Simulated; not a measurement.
# Al5Cl: the cost of one run

Program: an electronic-structure code. Level of theory: DFT PBE, scalar-relativistic, plane waves, PAW. These are calculated values, not measurements.

### 1 The structure to begin with

Symmetry: F-43m, No. 216, cubic system. Conventional cell: a = 7.791 Å, b = 7.791 Å, c = 7.791 Å, α = 90.00°, β = 90.00°, γ = 90.00°. Al (site symmetry 3m) has 9 Al at 2.41 to 3.20 Å and 3 Cl at 3.27 Å in its first shell of neighbours. Al (site symmetry -43m) has 12 Al at 3.20 Å and 4 Cl at 3.37 Å in its first shell of neighbours. Cl (site symmetry -43m) has 16 Al at 3.27 to 3.37 Å in its first shell of neighbours.

As a file:

```xyz
6
Lattice="0.0000 3.8957 3.8957 3.8957 0.0000 3.8957 3.8957 3.8957 0.0000" Properties=species:S:1:pos:R:3 pbc="T T T"
Al    6.9408    6.9408    6.9408
Al    4.7463    4.7463    6.9408
Al    4.7463    6.9408    4.7463
Al    6.9408    4.7463    4.7463
Al    1.9479    1.9479    1.9479
Cl    3.8957    3.8957    3.8957
```

The cell is invented: random cell by space group and Wyckoff sites (F-43m, No. 216). Lengths come from tabulated atomic sizes and are only a guess.

### 2 A first look at the guess

input.yaml reads:

```yaml
crystal:
  lattice:
    - [0.0, 3.8957101, 3.8957101]
    - [3.8957101, 0.0, 3.8957101]
    - [3.8957101, 3.8957101, 0.0]
  atoms:
    - { symbol: Al, position: [0.89082562, 0.89082562, 0.89082562] }
    - { symbol: Al, position: [0.89082562, 0.89082562, 0.32752314] }
    - { symbol: Al, position: [0.89082562, 0.32752314, 0.89082562] }
    - { symbol: Al, position: [0.32752314, 0.89082562, 0.89082562] }
    - { symbol: Al, position: [0.25, 0.25, 0.25] }
    - { symbol: Cl, position: [0.5, 0.5, 0.5] }
basis:
  ecutwfc: 420
kpoints:
  mp_grid: { grid: [4, 4, 4] }
hamiltonian:
  xc: pbe
scf:
  occupations: { method: gaussian, width: 0.1 }
  lower_state_search: "off"
output:
  forces: true
  stress: true
  eigenvalues: true
```

The run is started by

```sh
dft run input.yaml --threads 1 --pin off --max-ram 2560MiB --backend cpu --events-out ev --progress --plain --runs-dir out
```

**Question.** How long does this run take on 1 thread of Intel Xeon at 2.50GHz (Skylake/Cascade Lake), shared host, and how much memory does it need?

About 4.3 s, with a peak of 0.33 GiB.
